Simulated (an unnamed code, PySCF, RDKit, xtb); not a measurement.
# Which structure has the formula C3H9Si+?

Given the formula C3H9Si+ (charge +1) and nothing else, which arrangement of the atoms is the most stable in the gas at 298.15 K, and what are its properties?

The funnel: GFN2-xTB relaxations, single points with a density functional, relaxations at B3LYP/6-31G*, harmonic vibrations, and a last energy at a higher level. All values are calculated.

## Step 1: Candidates

All bonding patterns within simple valence rules are listed by program: one Lewis structure each, at most two rings and one unusual centre or charged pair. O–O, O–halogen and N–halogen bonds and N–N–N chains are not drawn. That gives 13 candidates.

```csv
label,SMILES,spin
c023,C[C+](C)[SiH3],singlet
c056,CCC[SiH2+],singlet
c082,CC[SiH+]C,singlet
c117,C[CH+][SiH2]C,singlet
c127,CC(C)[SiH2+],singlet
c165,CC[CH+][SiH3],singlet
c492,C[CH+]C[SiH3],singlet
c527,[CH2+]C[SiH2]C,singlet
c572,C[Si+](C)C,singlet
c590,[CH2+][SiH](C)C,singlet
c595,[CH2+][C@H](C)[SiH3],singlet
c596,[CH2+][SiH2]CC,singlet
c810,[CH2+]CC[SiH3],singlet
```

Candidates are built by distance geometry, with a force field where one applies, in up to four conformers (letters a to d).

**Question.** With final energies at CCSD(T)/def2-SVP + MP2/def2-TZVPP - MP2/def2-SVP, which structure will this search put lowest in free energy, and by what margin?

| quantity | value |
| --- | --- |
| lowest structure found | C[Si+](C)C, singlet, C3h |
| next finalist | CC[SiH+]C, singlet, 20.7 kcal/mol higher in G |
| share at equilibrium, among the finalists | 100.0 % |
| harmonic wavenumbers, lowest and highest (B3LYP/6-31G*) | 39 and 3157 cm⁻¹ |
| rotational constants, same geometry | 0.1851, 0.1851, 0.09754 cm⁻¹ |
| HOMO energy (PBE0/def2-TZVPD) | -14.66 eV |
| LUMO energy (PBE0/def2-TZVPD) | -7.45 eV |
| HOMO–LUMO gap (PBE0/def2-TZVPD) | 7.21 eV |
| lowest excitation (TD-CAM-B3LYP/def2-SVPD) | 5.63 eV (f = 0.000) |
| lowest triplet excitation, same level, Tamm-Dancoff | 5.21 eV |
| vertical ionisation energy | 16.76 eV |
| vertical recombination energy (electron added) | 5.64 eV |
| vertical triplet less singlet | +5.11 eV |

`C[Si+](C)C` comes out lowest. Among the finalists first place is clear (20.7 kcal/mol); structures outside the list aren't covered. GFN2-xTB, HF/STO-3G, r2SCAN-D4/def2-SVP, B3LYP/6-31G*, HF/def2-SVP and MP2/def2-SVP already put its bonding pattern lowest among the structures in one piece. One minimum inside the window was never screened. Lowest found is not proven lowest: the search is finite, and each finalist counts with one conformer. Patterns outside the rules of the enumeration were met only by chance.
